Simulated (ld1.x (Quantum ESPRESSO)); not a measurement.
**Pseudopotential generation for Mn: TM, PBE**

Aim: build the potential from the settings below, then test how well it stands in for the atom: other configurations, scattering, ghost states and the plane-wave cutoff that it needs.

Program: ld1.x (Quantum ESPRESSO) 7.5. Reference atom: PBE, scalar-relativistic, spherical and spin-unpolarised. All values are calculated.

## (1) The atom and the settings

The settings as typed:

```
element                 : manganese (Mn, Z = 25)
type                    : norm-conserving Troullier–Martins (Kleinman–Bylander form)
frozen core             : [Ar]
valence charge          : 7
reference configuration : 3d5 4s2 4p0
partial waves           : 4s (bound): rc 2.55 bohr; 4p (bound, empty): rc 2.50 bohr; 3d (bound): rc 1.35 bohr
local potential         : all-electron potential smoothed inside 1.45 bohr (lloc = -1)
core correction         : a·sin(br)/r model core inside 0.80 bohr
```

The outer shells as boxes (Hund's rule for the drawing; the calculation is spin-unpolarised):

```
[Ar] core
3d [↑ ][↑ ][↑ ][↑ ][↑ ]
4s [↑↓]
4p [  ][  ][  ]
```

An earlier all-electron run gives the scale for the radii.

All-electron outer shells of the reference configuration (PBE, scalar-relativistic, ld1.x):

```
shell  level (eV)  outermost node (bohr)  outermost maximum (bohr)
   3s      -85.88                   0.34                      0.74
   3p      -54.59                   0.31                      0.75
   3d       -6.77                      –                      0.76
   4s       -5.11                   1.05                      2.51
   4p       -1.37                   1.16                      3.43
```

## (2) Generation

Contents of Mn.in:

```
 &input
   title='Mn', zed=25., rel=1, dft='PBE', iswitch=3,
   config='[Ar] 3d5 4s2 4p0',
   nld=3, rlderiv=2.75, eminld=-2.0, emaxld=5.0, deld=0.02
 /
 &inputp
   pseudotype=2, tm=.true., lloc=-1, rcloc=1.45,
   nlcc=.true., rcore=0.80,
   file_pseudopw='Mn.UPF', file_wfcaegen='ae.wfc', file_wfcncgen='nc.wfc', file_beta='beta', file_chi='chi'
 /
3
4S  1  0   2.00   0.00  2.55  2.55  0.0
4P  2  1   0.00   0.00  2.50  2.50  0.0
3D  3  2   5.00   0.00  1.35  1.35  0.0
 &test
   configts(1)='3d5 4s2 4p0'
 /
```

Command:

```console
ld1.x < Mn.in > Mn.out
```

Output in Mn.out (without the banner and most projector matrices):

```text
     Program LD1 v.7.5
     --------------------------- All-electron run ----------------------------

     Mn
     scalar relativistic calculation

     atomic number is 25.00
     dft =PBE   lsd =0 sic =0 latt =0  beta=0.20 tr2=1.0E-14
     Exchange-correlation= PBE
                           (   1   4   3   4   0   0   0)
     mesh =1187 r(mesh) = 100.09544 a.u. xmin = -7.00 dx = 0.01250
     1 Ry =  13.60569312 eV, c = 137.03599908

     n l     nl                  e(Ry)          e(Ha)          e(eV)
     1 0     1S 1( 2.00)      -472.5632      -236.2816     -6429.5493
     2 0     2S 1( 2.00)       -54.6792       -27.3396      -743.9485
     2 1     2P 1( 6.00)       -46.3180       -23.1590      -630.1890
     3 0     3S 1( 2.00)        -6.3120        -3.1560       -85.8792
     3 1     3P 1( 6.00)        -4.0125        -2.0063       -54.5931
     3 2     3D 1( 5.00)        -0.4977        -0.2488        -6.7709
     4 0     4S 1( 2.00)        -0.3753        -0.1877        -5.1069
     4 1     4P 1( 0.00)        -0.1007        -0.0504        -1.3704

     final scf error:  4.0E-15 reached in  30 iterations

     Etot =   -2316.594182 Ry,   -1158.297091 Ha,  -31518.869530 eV

     Ekin =    2342.158424 Ry,    1171.079212 Ha,   31866.688766 eV
     Encl =   -5530.002709 Ry,   -2765.001355 Ha,  -75239.519833 eV
     Eh   =     975.096519 Ry,     487.548260 Ha,   13266.864008 eV
     Exc  =    -103.846416 Ry,     -51.923208 Ha,   -1412.902472 eV

     normalization and overlap integrals

     s(1S/1S) =  1.000000  <r> =   0.0609  <r2> =    0.0050  r(max) =   0.0400
     s(2S/2S) =  1.000000  <r> =   0.2794  <r2> =    0.0922  r(max) =   0.2331
     s(2P/2P) =  1.000000  <r> =   0.2471  <r2> =    0.0751  r(max) =   0.1885
     s(3S/3S) =  1.000000  <r> =   0.8515  <r2> =    0.8370  r(max) =   0.7361
     s(3P/3P) =  1.000000  <r> =   0.9042  <r2> =    0.9647  r(max) =   0.7547
     s(3D/3D) =  1.000000  <r> =   1.2233  <r2> =    2.0288  r(max) =   0.7642
     s(4S/4S) =  1.000000  <r> =   3.0940  <r2> =   11.1372  r(max) =   2.5058
     s(4P/4P) =  1.000000  <r> =   4.5354  <r2> =   24.7127  r(max) =   3.4251

     ------------------------ End of All-electron run ------------------------

     --------------------- Generating NC pseudopotential ---------------------

      Generating local potential from pseudized AE potential:
      Matching radius rcloc =   1.4500

      Local pseudo, rcloc= 1.464 Estimated cut-off energy=    11.59 Ry

      Computing core charge for nlcc:

       r > 0.80 : true rho core
       r < 0.80 : rho core = a sin(br)/r    a=  16.33  b=   2.75

      Integrated core pseudo-charge :   9.03

      Wfc   4S  rcut= 2.537  Using Troullier-Martins method

      Wfc   4P  rcut= 2.475  Using Troullier-Martins method

      Wfc   3D  rcut= 1.358  Using Troullier-Martins method

     ------------------- End of pseudopotential generation -------------------

     [... the all-electron block is printed once more ...]


     Computing logarithmic derivative in   2.75218
     Computing logarithmic derivative in   2.75218
     Computing the partial wave expansion
     R is outside the sphere for l=    0 j= 0.00
     R is outside the sphere for l=    1 j= 0.00
     R is outside the sphere for l=    2 j= 0.00

     ---------------------- Testing the pseudopotential ----------------------

     Mn
     scalar relativistic calculation

     atomic number is 25.00   valence charge is  7.00
     dft =PBE   lsd =0 sic =0 latt =0  beta=0.20 tr2=1.0E-14
     mesh =1187 r(mesh) = 100.09544 xmin = -7.00 dx = 0.01250

     n l     nl             e AE (Ry)        e PS (Ry)    De AE-PS (Ry)
     3 2     3D   1( 5.00)       -0.49765       -0.49766        0.00000
     1 0     4S   1( 2.00)       -0.37535       -0.37535        0.00000
     2 1     4P   1( 0.00)       -0.10072       -0.10072       -0.00000

     eps = 3.5E-15  iter =  6

     Etot =   -2316.594182 Ry,   -1158.297091 Ha,  -31518.869530 eV
     Etotps =   -45.268276 Ry,     -22.634138 Ha,    -615.906275 eV

     Ekin =      52.804606 Ry,      26.402303 Ha,     718.443259 eV
     Encl =     -79.124303 Ry,     -39.562151 Ha,   -1076.540980 eV
     Ehrt =      27.453891 Ry,      13.726946 Ha,     373.529222 eV
     Ecxc =     -25.255130 Ry,     -12.627565 Ha,    -343.613555 eV
     (Ecc =     -15.373549 Ry,      -7.686774 Ha,    -209.167789 eV)
     Epseu=     -21.147340 Ry,     -10.573670 Ha,    -287.724220 eV

     ---------------------- End of pseudopotential test ----------------------
```

Wall time 2.1 s (1 thread of Neoverse-V1, shared host). (Generation and the later configuration tests together.)

All-electron and pseudo partial waves u(r) = r·R(r), from the program's wave files:

```
r (bohr)   3d AE   3d PS
   0.128  0.1013  0.0254
   0.255  0.3633  0.1725
   0.382  0.6115  0.4480
   0.510  0.7801  0.7399
   0.638  0.8666  0.9213
   0.765  0.8894  0.9627
   0.893  0.8713  0.9170
   1.020  0.8300  0.8461
   1.148  0.7766  0.7790
   1.275  0.7192  0.7192
   1.402  0.6614  0.6614
   1.530  0.6053  0.6053
   1.658  0.5525  0.5525
   1.785  0.5040  0.5040
   1.912  0.4594  0.4594
   2.040  0.4183  0.4183
   2.168  0.3809  0.3809
   2.295  0.3472  0.3472
   2.422  0.3165  0.3165
   2.550  0.2884  0.2884
   2.678  0.2628  0.2628
   2.805  0.2397  0.2397
   2.932  0.2186  0.2186
   3.060  0.1992  0.1992
   3.188  0.1815  0.1815
   3.315  0.1655  0.1655
```

[end of part 1 of 2]
